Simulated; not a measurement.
# Te2Os: the cost of one run

Method: DFT PBE, scalar-relativistic, plane waves, PAW.

**1. The starting structure**

It takes space group Fm-3m (No. 225, cubic). The conventional cell has a = 6.540 Å, b = 6.540 Å, c = 6.540 Å, α = 90.00°, β = 90.00°, γ = 90.00°. Te (site symmetry -43m) has 4 Os at 2.83 Å as nearest neighbours. Os (site symmetry m-3m) has 8 Te at 2.83 Å as nearest neighbours.

Coordinates:

```cif
data_structure
_symmetry_space_group_name_H-M 'Fm-3m'
_symmetry_Int_Tables_number 225
_cell_length_a 6.5401
_cell_length_b 6.5401
_cell_length_c 6.5401
_cell_angle_alpha 90.000
_cell_angle_beta 90.000
_cell_angle_gamma 90.000
_cell_volume 279.74
loop_
_atom_site_label
_atom_site_type_symbol
_atom_site_symmetry_multiplicity
_atom_site_Wyckoff_symbol
_atom_site_fract_x
_atom_site_fract_y
_atom_site_fract_z
_atom_site_occupancy
Te1 Te 8 c 0.25000 0.75000 0.75000 1
Os1 Os 4 a 0.00000 0.00000 0.00000 1
```

It is the end of an earlier relaxation with the same method, from a database cell with other species swapped in; it is a trial structure. At a tolerance of 0.05 Å it has space group Fm-3m (No. 225); it has 23.31 Å³/atom, an uncorrected energy of +0.26 eV/atom over the elements.

**2. Electronic structure at the relaxed geometry**

input.yaml reads:

```yaml
crystal:
  lattice:
    - [0.0, 3.2700505224, 3.2700505224]
    - [3.2700505224, 0.0, 3.2700505224]
    - [3.2700505224, 3.2700505224, 0.0]
  atoms:
    - { symbol: Te, position: [0.25, 0.25, 0.25] }
    - { symbol: Te, position: [0.75, 0.75, 0.75] }
    - { symbol: Os, position: [0.0, 0.0, 0.0] }
basis:
  ecutwfc: 420
kpoints:
  mp_grid: { grid: [12, 12, 12] }
  band_path:
    path:
      - [[0.0, 0.0, 0.0], [0.5, 0.0, 0.5], [0.625, 0.25, 0.625]]
      - [[0.375, 0.375, 0.75], [0.0, 0.0, 0.0], [0.5, 0.5, 0.5], [0.5, 0.25, 0.75], [0.5, 0.0, 0.5]]
    npoints: 14
hamiltonian:
  xc: pbe
scf:
  occupations: { method: gaussian, width: 0.1 }
  n_extra_bands: 7
output:
  forces: true
  stress: true
  eigenvalues: true
  populations: true
  dos: { projected: true, de: 0.02, nscf_kmesh: { grid: [15, 15, 15] } }
  bader: true
  write_density: true
  write_potential: true
  elf: true
  volumetric_format: npy
```

The run is started by

```bash
$ dft run input.yaml --threads 1 --pin off --max-ram 2048MiB --backend cpu --events-out ev --progress --plain --runs-dir out
```

What time and memory should one allow on 1 thread of Arm Neoverse V2, shared host?

About 33 s, with a peak of 0.44 GiB.
